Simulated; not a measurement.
# Sn2SeS: properties of a relaxed candidate, part 2 of 3

Aim: for this structure of Sn2SeS, see whether it has a gap, which orbitals make up the states near it and how charge is shared, tighten the relaxation, test it by its phonons and get its elastic tensor.

DFT PBE, scalar-relativistic, plane waves, PAW. Earlier steps stand in the parts before.

**4. Phonons on a q mesh**

Contents of input.yaml:

```yaml
crystal:
  lattice:
    - [4.2165494387, 0.0, 0.0]
    - [0.0, 2.1086237519, 5.9430168901]
    - [0.0, -2.1086237519, 5.9430168901]
  atoms:
    - { symbol: Sn, position: [0.0, 0.3738412558, 0.3738412558] }
    - { symbol: Sn, position: [0.5, 0.6318510498, 0.6318510498] }
    - { symbol: Se, position: [0.0, 0.1438638098, 0.1438638098] }
    - { symbol: S, position: [0.5, 0.8504428845, 0.8504428845] }
basis:
  ecutwfc: 420
kpoints:
  mp_grid: { grid: [8, 10, 10] }
hamiltonian:
  xc: pbe
scf:
  occupations: { method: fixed }
output:
  eigenvalues: true
phonons:
  method: dfpt
  dielectric: true
  rigid_motions: translations
  eigenvectors: true
  qmesh: [2, 2, 2]
  temperatures: { t_max: 1000, t_step: 100 }
  qpath:
    path:
      - [[0.0, 0.0, 0.0], [0.0, 0.5, 0.5], [0.0, 0.71852801, 0.28147199]]
      - [[0.0, 0.28147199, -0.28147199], [0.0, 0.0, 0.0], [0.5, 0.0, 0.0], [0.5, 0.28147199, -0.28147199]]
      - [[0.5, 0.71852801, 0.28147199], [0.5, 0.5, 0.5], [0.0, 0.5, 0.5]]
      - [[0.0, 0.0, 0.0], [0.0, 0.5, 0.0], [0.5, 0.5, 0.0], [0.5, 0.0, 0.0], [0.5, 0.5, 0.5]]
    npoints: 8
```

On the command line:

```console
$ dft run input.yaml --threads 1 --pin off --max-ram 3072MiB --backend cpu --events-out ev --progress --plain --runs-dir out
```

Standard output:

```text
Warning: phonons: the dynamical matrix that this run interpolates holds no multipole term above the dipole-dipole one, and a site of this crystal is no centre of inversion, so its interpolated transverse optical and acoustic branches and sound speeds can stay off near Gamma, and the density of states and the thermodynamics with them. What a run solves at a wave vector of phonons.qpoints, Gamma apart, where the deck admits one, is free of this, and under fd what a larger phonons.supercell samples
Warning: RAYON_NUM_THREADS=1 ignored (pool sized by the plan → 1); use --threads N
Engine: dft, x86_64-unknown-linux-gnu
Pseudopotentials: kind: paw
Pseudopotential: Sn, paw, valence charge 14, recommended cutoff 420 eV (normal), Sn.paw
Pseudopotential: Se, paw, valence charge 16, recommended cutoff 420 eV (normal), Se.paw
Pseudopotential: S, paw, valence charge 6, recommended cutoff 420 eV (normal), S.paw
Functional definition: PBE
  parameter kappa = 0.804
  parameter beta = 0.06672455060314922
  exchange = pbe_x(kappa = kappa, mu = beta*pi^2/3)
  correlation = pbe_c(beta = beta)
Crystal: 4 atoms, lattice volume = 105.680 Å³
Basis set: ecut = 420 eV, 2059 PW (Γ), exchange–correlation on 60×90×90 points (8 copies of the dense FFT grid, shifted against one another)
Bands: 30, of which v1, the nominal top of the filled ones, is band 25 counted from 1 (24 counted from 0)
Symmetry: 4 space group operations
k-points: 404 of 800 (irreducible under 1 space group operation, time reversal used)
Non-local potential: Sn, projectors of the file, l = 0: 2, l = 1: 2, l = 2: 2, l = 3: 2
Non-local potential: Se, projectors of the file, l = 0: 2, l = 1: 2, l = 2: 3, l = 3: 1
Non-local potential: S, projectors of the file, l = 0: 2, l = 1: 2, l = 2: 2
PAW form: soft (Blöchl's): semilocal exchange-correlation on the pseudo side does not see the compensation charge
PAW one-centre angular grid: Sn, 590 points (default); XC on 64 Gauss nodes
PAW one-centre angular grid: Se, 590 points (default); XC on 64 Gauss nodes
PAW one-centre angular grid: S, 110 points (default); XC on 64 Gauss nodes
Initial density: superposition of atomic densities (neutral atoms: chi_scale 0, normalization atom), corrected by the library's trained network
Initial wavefunctions: pseudopotential atomic-orbital guess
Functional: x = pbe(κ = 0.804, μ = 0.2195149727645171), c = pbe(β = 0.06672455060314922)
SCF iter   1: F=—  HF=-18421.253337 eV  |F-HF|=—  |Δ(HF+E_count)|=         —  Δρ=1.18e-3  dr2=1.21e-3  ethr=1.77e-3  ⟨swp⟩=5.0  Hψ=43842  notcnv=0  defer=1128
preconditioner: auto → Resta (q_TF=auto, 2.408 Å⁻¹)  ε∞=2.9  [insulator: Δε(μ)=0.442 eV  Ē_g=16.374 eV  n_scr=26 (ndim 8)  ℏωp=22.8 eV  f_vac=0.000  ε∞_Penn≈2.9]
SCF iter   2: F=—  HF=-18421.252259 eV  |F-HF|=—  |Δ(HF+E_count)|=   1.08e-3  Δρ=6.62e-4  dr2=3.76e-4  ethr=2.43e-6  ⟨swp⟩=2.0  Hψ=26276  notcnv=0  defer=1212
SCF iter   3: F=—  HF=-18421.252437 eV  |F-HF|=—  |Δ(HF+E_count)|=   1.78e-4  Δρ=2.49e-4  dr2=4.93e-5  ethr=7.52e-7  ⟨swp⟩=2.0  Hψ=22624  notcnv=0  defer=1212
SCF iter   4: F=—  HF=-18421.252477 eV  |F-HF|=—  |Δ(HF+E_count)|=   4.05e-5  Δρ=8.47e-5  dr2=6.32e-6  ethr=9.86e-8  ⟨swp⟩=2.0  Hψ=15756  notcnv=0  defer=841
SCF iter   5: F=—  HF=-18421.252478 eV  |F-HF|=—  |Δ(HF+E_count)|=   7.13e-8  Δρ=2.55e-5  dr2=1.22e-6  ethr=1.26e-8  ⟨swp⟩=2.0  Hψ=19796  notcnv=0  defer=423
SCF iter   6: F=—  HF=-18421.252477 eV  |F-HF|=—  |Δ(HF+E_count)|=   7.93e-7  Δρ=7.93e-6  dr2=7.88e-8  ethr=2.44e-9  ⟨swp⟩=2.0  Hψ=21816  notcnv=0  defer=404
SCF iter   7: F=—  HF=-18421.252477 eV  |F-HF|=—  |Δ(HF+E_count)|=   3.87e-8  Δρ=3.15e-6  dr2=1.21e-8  ethr=1.58e-10  ⟨swp⟩=2.0  Hψ=20994  notcnv=0  defer=404
SCF iter   8: F=—  HF=-18421.252477 eV  |F-HF|=—  |Δ(HF+E_count)|=   1.54e-9  Δρ=1.11e-6  dr2=9.83e-10  ethr=2.42e-11  ⟨swp⟩=2.0  Hψ=21768  notcnv=0  defer=404
SCF iter   9: F=-18421.252477 eV  HF=-18421.252477 eV  |F-HF|=1.09e-11  |Δ(HF+E_count)|=  1.46e-11  Δρ=1.52e-7  dr2=3.56e-11  ethr=1.00e-12  ⟨swp⟩=11.1  Hψ=91080  notcnv=0
SCF 1 converged in 9 iterations: F = -18421.252477 eV  dr2 = 3.56e-11
NSCF: frozen V_eff on 11 k-points
DFPT response loops at Γ: preconditioner auto → Resta (q_TF=auto, 2.408 Å⁻¹)  ε∞=11.7 (no band partly filled); β = 1.00, the filter's whole step (`scf.mixing.beta` (0.50) is not read by the response loops at its default; to damp them type it under 1.00, their step now; it binds the ground state too); Broyden in place of MSR1
WARN: field response: the 8×10×10 k-mesh looks too coarse for the field response at k = (0.3750, -0.5000, -0.5000), direct gap 0.759 eV: take ε∞, Z* and everything formed from them as unconverged in the mesh. The response there varies over an interband length of 5.49 Å as this mesh's differences read it, which a coarse mesh reads short; the mesh's real-space period, 33.7 Å, is under 14 times that, 76.8 Å: for the points inside a basis there was no room: the run's memory limit does not hold the making of the basis; else type a denser kpoints.mp_grid, and compare
the response loops of the zone centre start from zero, take more passes and end by a threshold: the memory limit or budget leaves too little room for the subspace of the ground state's own states beside the solves, or none could be made (phonons.method)
```

Wall time 34 min (1 thread of Intel Xeon 6975P-C (Granite Rapids), shared host).

It was stopped at the time limit.

**5. Phonons at the zone centre**

Changes to input.yaml since step 4:

```diff
@@ -25,10 +25 @@
   eigenvectors: true
-  qmesh: [2, 2, 2]
-  temperatures: { t_max: 1000, t_step: 100 }
-  qpath:
-    path:
-      - [[0.0, 0.0, 0.0], [0.0, 0.5, 0.5], [0.0, 0.71852801, 0.28147199]]
-      - [[0.0, 0.28147199, -0.28147199], [0.0, 0.0, 0.0], [0.5, 0.0, 0.0], [0.5, 0.28147199, -0.28147199]]
-      - [[0.5, 0.71852801, 0.28147199], [0.5, 0.5, 0.5], [0.0, 0.5, 0.5]]
-      - [[0.0, 0.0, 0.0], [0.0, 0.5, 0.0], [0.5, 0.5, 0.0], [0.5, 0.0, 0.0], [0.5, 0.5, 0.5]]
-    npoints: 8
```

On the command line:

```console
$ dft run input.yaml --threads 1 --pin off --max-ram 3072MiB --backend cpu --events-out ev --progress --plain --runs-dir out
```

Standard output:

```text
Warning: RAYON_NUM_THREADS=1 ignored (pool sized by the plan → 1); use --threads N
[... 10 set-up lines as earlier in the session ...]
Crystal: 4 atoms, lattice volume = 105.680 Å³
Basis set: ecut = 420 eV, 2059 PW (Γ), exchange–correlation on 60×90×90 points (8 copies of the dense FFT grid, shifted against one another)
Bands: 30, of which v1, the nominal top of the filled ones, is band 25 counted from 1 (24 counted from 0)
[... 1 set-up line as earlier in the session ...]
k-points: 404 of 800 (irreducible under 1 space group operation, time reversal used)
[... 10 set-up lines as earlier in the session ...]
SCF iter   1: F=—  HF=-18421.253337 eV  |F-HF|=—  |Δ(HF+E_count)|=         —  Δρ=1.18e-3  dr2=1.21e-3  ethr=1.77e-3  ⟨swp⟩=5.0  Hψ=43842  notcnv=0  defer=1128
preconditioner: auto → Resta (q_TF=auto, 2.408 Å⁻¹)  ε∞=2.9  [insulator: Δε(μ)=0.442 eV  Ē_g=16.374 eV  n_scr=26 (ndim 8)  ℏωp=22.8 eV  f_vac=0.000  ε∞_Penn≈2.9]
SCF iter   2: F=—  HF=-18421.252259 eV  |F-HF|=—  |Δ(HF+E_count)|=   1.08e-3  Δρ=6.62e-4  dr2=3.76e-4  ethr=2.43e-6  ⟨swp⟩=2.0  Hψ=26276  notcnv=0  defer=1212
SCF iter   3: F=—  HF=-18421.252437 eV  |F-HF|=—  |Δ(HF+E_count)|=   1.78e-4  Δρ=2.49e-4  dr2=4.93e-5  ethr=7.52e-7  ⟨swp⟩=2.0  Hψ=22624  notcnv=0  defer=1212
SCF iter   4: F=—  HF=-18421.252477 eV  |F-HF|=—  |Δ(HF+E_count)|=   4.05e-5  Δρ=8.47e-5  dr2=6.32e-6  ethr=9.86e-8  ⟨swp⟩=2.0  Hψ=15756  notcnv=0  defer=841
SCF iter   5: F=—  HF=-18421.252478 eV  |F-HF|=—  |Δ(HF+E_count)|=   7.13e-8  Δρ=2.55e-5  dr2=1.22e-6  ethr=1.26e-8  ⟨swp⟩=2.0  Hψ=19796  notcnv=0  defer=423
SCF iter   6: F=—  HF=-18421.252477 eV  |F-HF|=—  |Δ(HF+E_count)|=   7.93e-7  Δρ=7.93e-6  dr2=7.88e-8  ethr=2.44e-9  ⟨swp⟩=2.0  Hψ=21816  notcnv=0  defer=404
SCF iter   7: F=—  HF=-18421.252477 eV  |F-HF|=—  |Δ(HF+E_count)|=   3.87e-8  Δρ=3.15e-6  dr2=1.21e-8  ethr=1.58e-10  ⟨swp⟩=2.0  Hψ=20994  notcnv=0  defer=404
SCF iter   8: F=—  HF=-18421.252477 eV  |F-HF|=—  |Δ(HF+E_count)|=   1.54e-9  Δρ=1.11e-6  dr2=9.83e-10  ethr=2.42e-11  ⟨swp⟩=2.0  Hψ=21768  notcnv=0  defer=404
SCF iter   9: F=-18421.252477 eV  HF=-18421.252477 eV  |F-HF|=1.09e-11  |Δ(HF+E_count)|=  1.46e-11  Δρ=1.52e-7  dr2=3.56e-11  ethr=1.00e-12  ⟨swp⟩=11.1  Hψ=91080  notcnv=0
SCF 1 converged in 9 iterations: F = -18421.252477 eV  dr2 = 3.56e-11
NSCF: frozen V_eff on 11 k-points
DFPT response loops at Γ: preconditioner auto → Resta (q_TF=auto, 2.408 Å⁻¹)  ε∞=11.7 (no band partly filled); β = 1.00, the filter's whole step (`scf.mixing.beta` (0.50) is not read by the response loops at its default; to damp them type it under 1.00, their step now; it binds the ground state too); Broyden in place of MSR1
WARN: field response: the 8×10×10 k-mesh looks too coarse for the field response at k = (0.3750, -0.5000, -0.5000), direct gap 0.759 eV: take ε∞, Z* and everything formed from them as unconverged in the mesh. The response there varies over an interband length of 5.49 Å as this mesh's differences read it, which a coarse mesh reads short; the mesh's real-space period, 33.7 Å, is under 14 times that, 76.8 Å: for the points inside a basis there was no room: the run's memory limit does not hold the making of the basis; else type a denser kpoints.mp_grid, and compare
the response loops of the zone centre start from zero, take more passes and end by a threshold: the memory limit or budget leaves too little room for the subspace of the ground state's own states beside the solves, or none could be made (phonons.method)
```

It took 11 min on 1 thread of Intel Xeon 6975P-C (Granite Rapids), shared host.

The run hit its time limit, so its numbers aren't used.

(Continued in part 3 of 3.)
